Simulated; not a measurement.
**MoS2: a single-point run**

The task is a single-point run on MoS2. The structure is shown as the input types it. The cell is built on a prototype (CdCl2 type) and needn't be the phase found in nature.

Computed with an electronic-structure code (density functional or hybrid calculation with the settings of its input, plane waves (as first typed), unless a step's input says otherwise).

**1. The starting structure**

It takes space group R-3m (No. 166, trigonal). Conventional cell: a = 3.193 Å, b = 3.193 Å, c = 18.232 Å, α = 90.00°, β = 90.00°, γ = 120.00°. Around Mo (site symmetry -3m) lie 6 S at 2.42 Å. Around S (site symmetry 3m) lie 3 Mo at 2.42 Å.

Structure file:

```xyz
3
Lattice="1.5965 0.9218 6.0772 -1.5965 0.9218 6.0772 0.0000 -1.8435 6.0772" Properties=species:S:1:pos:R:3 pbc="T T T"
Mo    0.0000    0.0000    0.0000
S     0.0000    0.0000    4.5110
S     0.0000    0.0000   13.7207
```

**2. Input and run**

File input.yaml:

```yaml
crystal:
  lattice:
    - [1.5965300489, 0.9217570535, 6.0772313985]
    - [-1.5965300489, 0.9217570535, 6.0772313985]
    - [0.0, -1.843514107, 6.0772313985]
  atoms:
    - { symbol: Mo, position: [0.0, 0.0, 0.0] }
    - { symbol: S, position: [0.2474267338, 0.2474267338, 0.2474267338] }
    - { symbol: S, position: [0.7525732662, 0.7525732662, 0.7525732662] }
kpoints:
  mp_grid: { grid: [6, 6, 6] }
hamiltonian:
  xc: pbe
scf:
  occupations: { method: fermi_dirac, width: 0.02 }
  n_extra_bands: 4
  mixing: { beta: 1.9 }
  max_iter: 63
output:
  forces: true
  stress: true
  eigenvalues: true
```

Run with:

```console
> dft run input.yaml --threads 4 --pin off --max-ram 3686MiB --backend cpu --events-out ev --progress --plain --runs-dir out
```

What happens when this is run?

Nothing was computed: the input was turned down at the start. It says: «invalid value for `scf.mixing.beta`: must be finite and in (0, 1]; got 1.9»

In the input, scf.mixing.beta is 1.9. The program checks this value's range before starting, and it fails the check.

Fix: delete scf.mixing.beta (the default then holds).

Time and hardware: the run behind this (3 atoms in its input) lasted 0.09 s of wall time on 4 threads (processor not recorded). The program was a development build.
